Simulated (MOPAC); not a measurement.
# CH4ClFSi (SMILES C[SiH](F)Cl) at MNDO, part 2 of 2

MOPAC 23.2.5. The steps go on from the part before.

## 3. The doublet cation: a geometry optimisation at MNDO

run.mop

```
GNORM=0.05 CYCLES=300 DISP CHARGE=1 MNDO AUX(PRECISION=6) THREADS=1


C     -0.266438 1     0.932953 1     0.081284 1
Si     0.388339 1    -0.738098 1    -0.066975 1
F      0.846563 1    -1.284834 1     1.351899 1
Cl    -1.151650 1    -2.025003 1    -0.756093 1
H      0.500512 1     1.643393 1     0.445774 1
H     -0.621226 1     1.319354 1    -0.892884 1
H     -1.120851 1     0.998095 1     0.781433 1
H      1.418718 1    -0.868554 1    -0.968542 1
```

Command:

```bash
mopac run.mop
```

run.out:

```text
MOPAC v23.2.5
MNDO CALCULATION RESULTS

 *  MNDO       - The MNDO Hamiltonian to be used
 *
 *
 *
 *                 CHARGE ON SYSTEM = +1
 *
 *
 *
 *  THREADS=1  - MULTI-THREADING NOT USED
 *  CYCLES=    - DO A MAXIMUM OF 300 STEPS
 *  GNORM      - EXIT WHEN GRADIENT NORM DROPS BELOW 0.050
 *  AUX        - OUTPUT AUXILIARY INFORMATION
 *  DISP       - PRINT DISPERSION AND HYDROGEN BOND ENERGIES
GNORM=0.05 CYCLES=300 DISP CHARGE=1 MNDO AUX(PRECISION=6) THREADS=1

   ATOM   CHEMICAL          X               Y               Z
  NUMBER   SYMBOL      (ANGSTROMS)     (ANGSTROMS)     (ANGSTROMS)

     1       C         -0.26643800  *   0.93295300  *   0.08128400  *
     2      Si          0.38833900  *  -0.73809800  *  -0.06697500  *
     3       F          0.84656300  *  -1.28483400  *   1.35189900  *
     4      Cl         -1.15165000  *  -2.02500300  *  -0.75609300  *
     5       H          0.50051200  *   1.64339300  *   0.44577400  *
     6       H         -0.62122600  *   1.31935400  *  -0.89288400  *
     7       H         -1.12085100  *   0.99809500  *   0.78143300  *
     8       H          1.41871800  *  -0.86855400  *  -0.96854200  *

          CARTESIAN COORDINATES

    NO.       ATOM           X           Y           Z

     1         C         -0.2664      0.9330      0.0813
     2        Si          0.3883     -0.7381     -0.0670
     3         F          0.8466     -1.2848      1.3519
     4        Cl         -1.1517     -2.0250     -0.7561
     5         H          0.5005      1.6434      0.4458
     6         H         -0.6212      1.3194     -0.8929
     7         H         -1.1209      0.9981      0.7814
     8         H          1.4187     -0.8686     -0.9685

           Empirical Formula: C H4 Si F Cl  =     8 atoms

      MOLECULAR POINT GROUP   :   C1

          UHF CALCULATION, NO. OF ALPHA ELECTRONS =   13
                           NO. OF BETA  ELECTRONS =   12

          Geometry optimization using EF

          DIAGONAL MATRIX USED AS START HESSIAN

 CYCLE:     1 TIME:   0.004 TIME LEFT:  2.00D  GRAD.:   148.827 HEAT:  122.7581
 CYCLE:     2 TIME:   0.004 TIME LEFT:  2.00D  GRAD.:   258.473 HEAT:  115.9298
 CYCLE:     3 TIME:   0.004 TIME LEFT:  2.00D  GRAD.:   121.464 HEAT:  104.2716
 CYCLE:     4 TIME:   0.000 TIME LEFT:  2.00D  GRAD.:    65.484 HEAT:  101.4487
 CYCLE:     5 TIME:   0.008 TIME LEFT:  2.00D  GRAD.:    34.962 HEAT:  99.45350
 CYCLE:     6 TIME:   0.000 TIME LEFT:  2.00D  GRAD.:    48.638 HEAT:  99.21469
 CYCLE:     7 TIME:   0.008 TIME LEFT:  2.00D  GRAD.:    26.679 HEAT:  98.68737
 CYCLE:     8 TIME:   0.004 TIME LEFT:  2.00D  GRAD.:    20.248 HEAT:  98.48012
 CYCLE:     9 TIME:   0.012 TIME LEFT:  2.00D  GRAD.:    10.808 HEAT:  98.32584
 CYCLE:    10 TIME:   0.008 TIME LEFT:  2.00D  GRAD.:     8.701 HEAT:  98.21201
 CYCLE:    11 TIME:   0.008 TIME LEFT:  2.00D  GRAD.:     6.153 HEAT:  98.12796
 CYCLE:    12 TIME:   0.004 TIME LEFT:  2.00D  GRAD.:     4.777 HEAT:  98.04003
 CYCLE:    13 TIME:   0.004 TIME LEFT:  2.00D  GRAD.:     4.579 HEAT:  97.96950
 CYCLE:    14 TIME:   0.004 TIME LEFT:  2.00D  GRAD.:     2.711 HEAT:  97.94484
 CYCLE:    15 TIME:   0.004 TIME LEFT:  2.00D  GRAD.:     1.801 HEAT:  97.93399
 CYCLE:    16 TIME:   0.004 TIME LEFT:  2.00D  GRAD.:     1.916 HEAT:  97.92848
 CYCLE:    17 TIME:   0.004 TIME LEFT:  2.00D  GRAD.:     1.885 HEAT:  97.92033
 CYCLE:    18 TIME:   0.004 TIME LEFT:  2.00D  GRAD.:     1.221 HEAT:  97.91401
 CYCLE:    19 TIME:   0.000 TIME LEFT:  2.00D  GRAD.:     0.799 HEAT:  97.91220
 CYCLE:    20 TIME:   0.008 TIME LEFT:  2.00D  GRAD.:     0.736 HEAT:  97.91093
 CYCLE:    21 TIME:   0.000 TIME LEFT:  2.00D  GRAD.:     0.551 HEAT:  97.91040
 CYCLE:    22 TIME:   0.004 TIME LEFT:  2.00D  GRAD.:     0.517 HEAT:  97.90958
 CYCLE:    23 TIME:   0.008 TIME LEFT:  2.00D  GRAD.:     0.454 HEAT:  97.90926
 CYCLE:    24 TIME:   0.004 TIME LEFT:  2.00D  GRAD.:     0.612 HEAT:  97.90819
 CYCLE:    25 TIME:   0.004 TIME LEFT:  2.00D  GRAD.:     0.513 HEAT:  97.90755
 CYCLE:    26 TIME:   0.004 TIME LEFT:  2.00D  GRAD.:     0.325 HEAT:  97.90674
 CYCLE:    27 TIME:   0.004 TIME LEFT:  2.00D  GRAD.:     0.081 HEAT:  97.90635
 CYCLE:    28 TIME:   0.000 TIME LEFT:  2.00D  GRAD.:     0.062 HEAT:  97.90633
 CYCLE:    29 TIME:   0.004 TIME LEFT:  2.00D  GRAD.:     0.046 HEAT:  97.90632

     GRADIENT =  0.04643 IS LESS THAN CUTOFF =  0.05000

 -------------------------------------------------------------------------------
 GNORM=0.05 CYCLES=300 DISP CHARGE=1 MNDO AUX(PRECISION=6) THREADS=1

     GEOMETRY OPTIMISED USING EIGENVECTOR FOLLOWING (EF).
     SCF FIELD WAS ACHIEVED

                              MNDO CALCULATION

          FINAL HEAT OF FORMATION =         97.90632 KCAL/MOL =     409.64004 KJ/MOL

          TOTAL ENERGY            =     -25360.73109 KCAL/MOL = ELECTRONIC ENERGY + CORE-CORE REPULSION
          ENERGY OF ATOMS         =      25458.63741 KCAL/MOL
                              SUM =         97.90632 KCAL/MOL
          DISPERSION ENERGY       =          0.00000 KCAL/MOL
                              SUM =         97.90632 KCAL/MOL = FINAL HEAT OF FORMATION

          TOTAL ENERGY            =      -1099.74539 EV
          ELECTRONIC ENERGY       =      -2547.83262 EV
          CORE-CORE REPULSION     =       1448.08723 EV
          COSMO AREA              =        121.26 SQUARE ANGSTROMS
          COSMO VOLUME            =        112.26 CUBIC ANGSTROMS

          GRADIENT NORM           =          0.04643          =       0.01641 PER ATOM
          IONIZATION POTENTIAL    =         17.143223 EV
          ALPHA SOMO LUMO (EV)    =        -17.143 -6.710
          BETA  SOMO LUMO (EV)    =        -18.299 -8.449
          NO. OF ALPHA ELECTRONS  =         13
          NO. OF BETA  ELECTRONS  =         12
          MOLECULAR WEIGHT        =         98.5795         POINT GROUP:  C1

          MOLECULAR DIMENSIONS (Angstroms)

            Atom       Atom       Distance
            H     5   Cl     4     4.16325
            H     6    F     3     3.69260
            H     8    H     7     3.33915

          SCF CALCULATIONS        =         32

          WALL-CLOCK TIME         =      0.141 SECONDS
          COMPUTATION TIME        =      0.083 SECONDS

   ATOM   CHEMICAL          X               Y               Z
  NUMBER   SYMBOL      (ANGSTROMS)     (ANGSTROMS)     (ANGSTROMS)

     1       C         -0.37117590  *   1.13177717  *   0.06743210  *
     2      Si          0.49169656  *  -0.97593949  *  -0.08857670  *
     3       F          0.85451146  *  -1.27415160  *   1.38714463  *
     4      Cl         -1.18829047  *  -1.96824331  *  -0.74287162  *
     5       H          0.52359128  *   1.63923070  *   0.43538187  *
     6       H         -0.65887041  *   1.31420354  *  -0.96967764  *
     7       H         -1.17169275  *   0.93408235  *   0.78445186  *
     8       H          1.48288874  *  -0.60908865  *  -0.95396351  *

                             CARTESIAN COORDINATES

   1    C       -0.371175905     1.131777165     0.067432101
   2   Si        0.491696556    -0.975939487    -0.088576696
   3    F        0.854511462    -1.274151605     1.387144627
   4   Cl       -1.188290472    -1.968243313    -0.742871621
   5    H        0.523591282     1.639230704     0.435381871
   6    H       -0.658870406     1.314203538    -0.969677641
   7    H       -1.171692752     0.934082349     0.784451856
   8    H        1.482888738    -0.609088650    -0.953963512

           Empirical Formula: C H4 Si F Cl  =     8 atoms

      MOLECULAR POINT GROUP   :   C1

          ALPHA EIGENVALUES
 -50.89736 -36.99513 -30.88470 -24.45546 -22.64366 -22.51716 -22.14937 -20.82872
 -20.74080 -19.43834 -18.59603 -18.33501 -17.14322  -6.70976  -6.20093  -4.67431
  -2.75293  -1.97781  -1.92925  -1.19666

           BETA EIGENVALUES
 -50.80346 -35.50366 -30.77785 -24.19081 -22.56975 -22.48541 -21.93335 -20.54998
 -20.45912 -19.28314 -18.43239 -18.29930  -8.44861  -6.15734  -5.30463  -4.48987
  -2.69016  -1.61335  -1.57598  -0.62902

              NET ATOMIC CHARGES AND DIPOLE CONTRIBUTIONS

  ATOM NO.   TYPE          CHARGE      No. of ELECS.   s-Pop       p-Pop
    1          C          -0.095773        4.0958     1.31456     2.78122
    2         Si           1.738918        2.2611     1.01179     1.24930
    3          F          -0.430577        7.4306     1.85430     5.57627
    4         Cl          -0.313321        7.3133     1.98805     5.32527
    5          H           0.083267        0.9167     0.91673
    6          H           0.088929        0.9111     0.91107
    7          H           0.090382        0.9096     0.90962
    8          H          -0.161824        1.1618     1.16182
 DIPOLE           X         Y         Z       TOTAL
 POINT-CHG.     3.363     4.113    -1.564     5.538
 HYBRID        -0.075     0.275     0.595     0.660
 SUM            3.288     4.388    -0.969     5.568

          ATOMIC ORBITAL ELECTRON POPULATIONS

     Atom    s        px        py        pz
    1  C   1.31456   0.95898   0.83655   0.98568
    2 Si   1.01179   0.47991   0.31596   0.45343
    3  F   1.85430   1.93095   1.90546   1.73987
    4 Cl   1.98805   1.58773   1.81951   1.91804
    5  H   0.91673
    6  H   0.91107
    7  H   0.90962
    8  H   1.16182

                    (SZ)    =    0.500000
                    (S**2)  =    0.756922

          ATOMIC ORBITAL SPIN POPULATIONS

    Atom   Total    s     px     py     pz
         Atomic
    1  C  0.9113  0.047  0.140  0.678  0.047
    2 Si  0.0505 -0.011  0.010  0.050  0.000
    3  F  0.0202  0.001  0.005  0.015 -0.001
    4 Cl  0.0323 -0.000 -0.004  0.031  0.006
    5  H -0.0235 -0.024
    6  H -0.0272 -0.027
    7  H -0.0227 -0.023
    8  H  0.0591  0.059

 *                    *
 * JOB ENDED NORMALLY *
 *                    *

 TOTAL JOB TIME:             0.15 SECONDS

 == MOPAC DONE ==
```

Wall time 0.18 s (1 thread of Intel Xeon Platinum 8259CL at 2.50GHz (Skylake/Cascade Lake), shared host).

The path in brief:

```
step  energy from the first frame kept (eV)  largest force (eV/Å)
   0                                 0.0000                4.4925
   2                                -0.8017                3.7805
   4                                -1.0106                0.8742
   6                                -1.0438                0.6879
   8                                -1.0595                0.2229
  10                                -1.0681                0.1472
  12                                -1.0749                0.1264
  14                                -1.0765                0.0456
  16                                -1.0771                0.0445
  18                                -1.0774                0.0229
  20                                -1.0775                0.0125
  22                                -1.0775                0.0122
  24                                -1.0776                0.0131
  26                                -1.0777                0.0018
  28                                -1.0777                0.0011
```

After the run. Bond lengths: Si2–F3 1.549 Å, Si2–Cl4 2.058 Å, C1–H5 1.092 Å, C1–H6 1.092 Å, C1–H7 1.093 Å, Si2–H8 1.366 Å. Angles: F3–Si2–Cl4 113.7°, F3–Si2–H8 119.0°, Cl4–Si2–H8 121.4°, H5–C1–H6 117.3°, H5–C1–H7 117.6°, H6–C1–H7 117.4°. A long bond or contact: C1–Si2 2.283 Å.

## 4. What came out

What follows sums up all 2 parts.

Level: MNDO.

```
                                                               quantity            value
                                   run 1, MNDO: total energy at the end     -40.81212 Eh
                                             run 1, MNDO: dipole moment           3.30 D
                                               run 1, MNDO: HOMO energy        -12.09 eV
                                               run 1, MNDO: LUMO energy          0.06 eV
                                             run 1, MNDO: HOMO–LUMO gap         12.15 eV
                                         run 1, MNDO: heat of formation  -151.4 kcal/mol
                                doublet cation: total energy at the end     -40.41490 Eh
                             doublet cation: HOMO energy (over α and β)        -17.14 eV
                             doublet cation: LUMO energy (over α and β)         -8.45 eV
                                      doublet cation: heat of formation    97.9 kcal/mol
                                                   doublet cation: ⟨S²⟩            0.757
adiabatic ionisation energy (to the doublet cation, no zero-point term)        10.809 eV
```

The adiabatic ionisation energy (to the doublet cation, no zero-point term) is 10.81 eV (249 kcal/mol). The optimisation (run 1, MNDO) took 41 steps and changed the energy by -0.252 eV. The optimisation (doublet cation) took 28 steps and changed the energy by -1.078 eV.
